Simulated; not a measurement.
# YC3: the cost of one run

Program: an electronic-structure code. Level of theory: DFT PBE, scalar-relativistic, plane waves, PAW. These are calculated values, not measurements.

3 further runs of the same task are left out: 2 that didn't finish, 1 set aside as unsound or not needed.

### 1 The structure to begin with

Symmetry: Pm-3m, No. 221, cubic system. The conventional cell has a = 4.666 Å, b = 4.666 Å, c = 4.666 Å, α = 90.00°, β = 90.00°, γ = 90.00°. Around Y (site symmetry m-3m) lie 12 Sn at 3.30 Å. Sn (site symmetry 4/mmm) is surrounded by 4 Y at 3.30 Å and 8 Sn at 3.30 Å.

Structure file:

```
Y Sn
1.0
     4.66600    0.00000    0.00000
     0.00000    4.66600    0.00000
     0.00000    0.00000    4.66600
Y Sn
1 3
Direct
  0.00000 0.00000 0.00000
  0.00000 0.50000 0.50000
  0.50000 0.00000 0.50000
  0.50000 0.50000 0.00000
```

The structure comes from the Crystallography Open Database.

### 2 Substitution of an element, cell strained: Sn → C, first probe

The change: C takes all sites of Sn, and lengths are scaled by 0.813 as a first guess of the size; strain xx, yy, zz, yz, xz, xy = +1.2, +1.2, +1.2, +0.0, +0.0, +0.0 %.

Input file input.yaml:

```yaml
crystal:
  lattice:
    - [3.8383476566, 0.0, 0.0]
    - [0.0, 3.8383476566, 0.0]
    - [0.0, 0.0, 3.8383476566]
  atoms:
    - { symbol: "Y", position: [0.0, 0.0, 0.0] }
    - { symbol: C, position: [0.0, 0.5, 0.5] }
    - { symbol: C, position: [0.5, 0.0, 0.5] }
    - { symbol: C, position: [0.5, 0.5, 0.0] }
basis:
  ecutwfc: 420
kpoints:
  mp_grid: { grid: [6, 6, 6] }
hamiltonian:
  xc: pbe
scf:
  occupations: { method: gaussian, width: 0.1 }
output:
  forces: true
  stress: true
  eigenvalues: true
```

Command:

```
$ dft run input.yaml --threads 1 --pin off --max-ram 1331MiB --backend cpu --events-out ev --progress --plain --runs-dir out
```

Q: Estimate wall time and peak memory on 1 thread of an x86-64 CPU, shared host.

About 2.6 s, with a peak of 0.32 GiB.
